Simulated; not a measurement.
# LaTl: further runs on the relaxed cell

The task here is to estimate one member of a computed series from the others.

Method: DFT PBE, scalar-relativistic, plane waves, PAW.

**The structure to begin with**

It takes space group Pm-3m (No. 221, cubic). The conventional cell has a = 3.995 Å, b = 3.995 Å, c = 3.995 Å, α = 90.00°, β = 90.00°, γ = 90.00°. La (site symmetry m-3m) has 8 Tl at 3.46 Å as nearest neighbours. Tl (site symmetry m-3m) is surrounded by 8 La at 3.46 Å.

Structure file:

```
CELL_PARAMETERS angstrom
3.99480 0.00000 0.00000
0.00000 3.99480 0.00000
0.00000 0.00000 3.99480
ATOMIC_POSITIONS crystal
La 0.00000 0.00000 0.00000
Tl 0.50000 0.50000 0.50000
```

This cell was relaxed beforehand with the same method: volume 31.88 Å³/atom, gap on the mesh none (metal).

The first run:

input.yaml

```yaml
crystal:
  lattice:
    - [3.9947972452, 0.0, 0.0]
    - [0.0, 3.9947972452, 0.0]
    - [0.0, 0.0, 3.9947972452]
  atoms:
    - { symbol: La, position: [0.0, 0.0, 0.0] }
    - { symbol: Tl, position: [0.5, 0.5, 0.5] }
basis:
  ecutwfc: 420
kpoints:
  mp_grid: { grid: [10, 10, 10] }
  band_path:
    path:
      - [[0.0, 0.0, 0.0], [0.0, 0.5, 0.0], [0.5, 0.5, 0.0], [0.0, 0.0, 0.0], [0.5, 0.5, 0.5], [0.0, 0.5, 0.0]]
      - [[0.5, 0.5, 0.5], [0.5, 0.5, 0.0]]
    npoints: 14
hamiltonian:
  xc: pbe
scf:
  occupations: { method: gaussian, width: 0.1 }
  n_extra_bands: 6
output:
  forces: true
  stress: true
  eigenvalues: true
  populations: true
  dos: { projected: true, de: 0.02, nscf_kmesh: { grid: [15, 15, 15] } }
  bader: true
  write_density: true
  write_potential: true
  elf: true
  volumetric_format: npy
```

Started as:

```sh
dft run input.yaml --threads 1 --pin off --max-ram 2560MiB --backend cpu --events-out ev --progress --plain --runs-dir out
```

Among the steps run: Static run: bands, density of states and charges; Relaxing with PBEsol; The cell under LDA; The cell under PBE+D3(BJ).

One of the session's tables, all rows but one given; the rest of the session is left out.

It belongs to the step «One structure, several functionals». 

| functional | a (Å) | b (Å) | c (Å) | volume (Å³/atom) |
| --- | --- | --- | --- | --- |
| PBE | 3.995 | 3.995 | 3.995 | 31.88 |
| PBEsol | 3.920 | 3.920 | 3.920 | 30.11 |
| LDA | 3.878 | 3.878 | 3.878 | 29.17 |
| PBE+D3(BJ) | ? | ? | ? | ? |

**Question.** Estimate the row for PBE+D3(BJ).

As computed: a (Å): 3.938; b (Å): 3.938; c (Å): 3.938; volume (Å³/atom): 30.55. In the column «a (Å)» it lies between PBEsol (3.920) and PBE (3.995).

Wall times with 2 atoms in the input, where recorded: PBE cell relaxation, 6.8 s; PBE+D3(BJ) cell relaxation, 7 s; LDA cell relaxation, 8 s; PBEsol cell relaxation, 8.7 s; PBE single point, 12 s; PBE single point with spin-orbit coupling, 19 s. They ran on one thread of AMD EPYC 9R45 (Zen 5). This isn't a like-for-like benchmark. The hosts were shared with other jobs. The program was a development build.
